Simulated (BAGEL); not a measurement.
# Si2H3OF (SMILES F[Si]O[SiH3]) at HF/3-21G (density fitting with qzvpp-jkfit)

Aim: the energy change on altering one bond length of Si2H3OF at HF/3-21G (density fitting with qzvpp-jkfit), from 2 runs. 

The results are computed with BAGEL 1.2.2.

1 further run of the same task is left out (set aside as unsound or not needed).

## (1) Starting point

The species is Si2H3OF (7 atoms), meant as a singlet with charge 0. SMILES: `F[Si]O[SiH3]`. The shape is that of a PBE0-D4/def2-TZVP optimisation. This is one conformer, not always the lowest.

Bond lengths: F1–Si2 1.617 Å, Si2–O3 1.630 Å, O3–Si4 1.657 Å, Si4–H5 1.482 Å, Si4–H6 1.483 Å, Si4–H7 1.483 Å. Angles: F1–Si2–O3 101.9°, Si2–O3–Si4 146.4°, O3–Si4–H5 107.7°, O3–Si4–H6 109.7°, O3–Si4–H7 109.7°, H5–Si4–H6 109.9°, H5–Si4–H7 109.9°, H6–Si4–H7 109.9°.

## (2) A single-point energy at HF/3-21G (density fitting with qzvpp-jkfit)

File input.json:

```json
{ "bagel" : [

{
  "title" : "molecule",
  "basis" : "3-21g",
  "df_basis" : "qzvpp-jkfit",
  "angstrom" : true,
  "geometry" : [
    { "atom" : "F", "xyz" : [       0.639300,      -1.829500,       1.608700 ] },
    { "atom" : "Si", "xyz" : [      -0.428700,      -2.165500,       0.441500 ] },
    { "atom" : "O", "xyz" : [      -0.538300,      -0.736500,      -0.334600 ] },
    { "atom" : "Si", "xyz" : [      -0.025600,       0.837100,      -0.406700 ] },
    { "atom" : "H", "xyz" : [      -0.705100,       1.480700,      -1.555500 ] },
    { "atom" : "H", "xyz" : [      -0.385700,       1.537800,       0.850000 ] },
    { "atom" : "H", "xyz" : [       1.444000,       0.875800,      -0.603300 ] }
  ]
},

{
  "title" : "hf"
},

{
  "title" : "print",
  "file" : "orbitals.molden",
  "orbitals" : true
}

]}
```

Run with:

```sh
$ BAGEL_NUM_THREADS=1 BAGEL input.json > input.out
```

Output:

```text
* using 1 threads per process

  ===============================================================
  ===============================================================

  *** Geometry ***

  { "atom" : "F", "xyz" : [      1.208102,     -3.457254,      3.040002 ] },
  { "atom" : "Si", "xyz" : [     -0.810126,     -4.092202,      0.834314 ] },
  { "atom" : "O", "xyz" : [     -1.017240,     -1.391783,     -0.632302 ] },
  { "atom" : "Si", "xyz" : [     -0.048377,      1.581890,     -0.768552 ] },
  { "atom" : "H", "xyz" : [     -1.332446,      2.798117,     -2.939469 ] },
  { "atom" : "H", "xyz" : [     -0.728867,      2.906021,      1.606267 ] },
  { "atom" : "H", "xyz" : [      2.728765,      1.655022,     -1.140072 ] },

  Number of auxiliary basis functions:      464

  Since a DF basis is specified, we compute 2- and 3-index integrals:
    o Being stored without compression. Storage requirement is 0.009 GB

  Number of basis functions:       50
  Number of electrons      :       48

    * METHOD: MOLECULE                             0.16

  *** RHF ***

  === Nuclear Repulsion ===
   211.0236356848

      * DIIS with orbital gradients will be used.

  === RHF iteration (3-21g) ===
      0       -749.84212216          0.02959395           0.03
      1       -749.95679442          0.01981406           0.03
      2       -750.01941477          0.00135692           0.03
      3       -750.02014538          0.00074432           0.03
      4       -750.02027961          0.00012080           0.03
      5       -750.02029058          0.00002720           0.03
      6       -750.02029108          0.00000495           0.03
      7       -750.02029109          0.00000128           0.03
      8       -750.02029109          0.00000051           0.03
      9       -750.02029109          0.00000016           0.03
     10       -750.02029109          0.00000004           0.03
     11       -750.02029109          0.00000001           0.03
     12       -750.02029109          0.00000000           0.03
    * SCF iteration converged.

    * Permanent dipole moment:
           (    0.092698,    -0.344580,     0.268778) a.u.

    * METHOD: HF                                   0.51

    * METHOD: PRINT                                0.01

  ===============================================================
```

Run time: 0.85 s. Hardware: 1 thread of Arm Neoverse V1, shared host.

## (3) The distorted shape

input.json: that of step 2 with these lines changed.

```diff
@@ -8,3 +8,3 @@
   "geometry" : [
-    { "atom" : "F", "xyz" : [       0.639300,      -1.829500,       1.608700 ] },
+    { "atom" : "F", "xyz" : [       1.173333,      -1.661490,       2.192336 ] },
     { "atom" : "Si", "xyz" : [      -0.428700,      -2.165500,       0.441500 ] },
```

Run with:

```sh
$ BAGEL_NUM_THREADS=1 BAGEL input.json > input.out
```

Output:

```text
* using 1 threads per process

  ===============================================================
  ===============================================================

  *** Geometry ***

  { "atom" : "F", "xyz" : [      2.217278,     -3.139761,      4.142915 ] },
  { "atom" : "Si", "xyz" : [     -0.810126,     -4.092202,      0.834314 ] },
  { "atom" : "O", "xyz" : [     -1.017240,     -1.391783,     -0.632302 ] },
  { "atom" : "Si", "xyz" : [     -0.048377,      1.581890,     -0.768552 ] },
  { "atom" : "H", "xyz" : [     -1.332446,      2.798117,     -2.939469 ] },
  { "atom" : "H", "xyz" : [     -0.728867,      2.906021,      1.606267 ] },
  { "atom" : "H", "xyz" : [      2.728765,      1.655022,     -1.140072 ] },

  Number of auxiliary basis functions:      464

  Since a DF basis is specified, we compute 2- and 3-index integrals:
    o Being stored without compression. Storage requirement is 0.009 GB

  Number of basis functions:       50
  Number of electrons      :       48

    * METHOD: MOLECULE                             0.16

  *** RHF ***

  === Nuclear Repulsion ===
   191.8731978800

      * DIIS with orbital gradients will be used.

  === RHF iteration (3-21g) ===
      0       -749.63801489          0.03268086           0.03
      1       -749.72839101          0.02954654           0.03
      2       -749.89388005          0.00319521           0.03
      3       -749.89703420          0.00168986           0.03
      4       -749.89805633          0.00049603           0.03
      5       -749.89835614          0.00017158           0.03
      6       -749.89839493          0.00003200           0.03
      7       -749.89839581          0.00000909           0.03
      8       -749.89839586          0.00000452           0.03
      9       -749.89839587          0.00000117           0.03
     10       -749.89839587          0.00000043           0.03
     11       -749.89839587          0.00000023           0.03
     12       -749.89839587          0.00000010           0.03
     13       -749.89839587          0.00000004           0.03
     14       -749.89839587          0.00000001           0.03
     15       -749.89839587          0.00000000           0.03
    * SCF iteration converged.

    * Permanent dipole moment:
           (    1.173532,    -0.157888,     1.519015) a.u.

    * METHOD: HF                                   0.62

    * METHOD: PRINT                                0.01

  ===============================================================
```

Run time: 0.95 s. Hardware: 1 thread of Arm Neoverse V1, shared host.

## (4) Summary of results

Level: HF/3-21G (density fitting with qzvpp-jkfit).

| quantity | value |
| --- | --- |
| first shape: total energy | -750.02029 Eh |
| first shape: dipole moment | 1.14 D |
| first shape: HOMO energy | -10.15 eV |
| first shape: LUMO energy | 1.67 eV |
| first shape: HOMO–LUMO gap | 11.82 eV |
| distorted shape: total energy | -749.89840 Eh |
| distorted shape: dipole moment | 4.90 D |
| distorted shape: HOMO energy | -10.07 eV |
| distorted shape: LUMO energy | 0.24 eV |
| distorted shape: HOMO–LUMO gap | 10.31 eV |
| energy change with the F1–Si2 bond stretched from 1.617 to 2.426 Å | 3.317 eV |

With the F1–Si2 bond stretched from 1.617 to 2.426 Å the energy rises by 3.32 eV (320 kJ/mol). The first shape isn't relaxed at this level, so the change isn't measured from a minimum. A restricted reference can't describe the breaking bond well at this length.
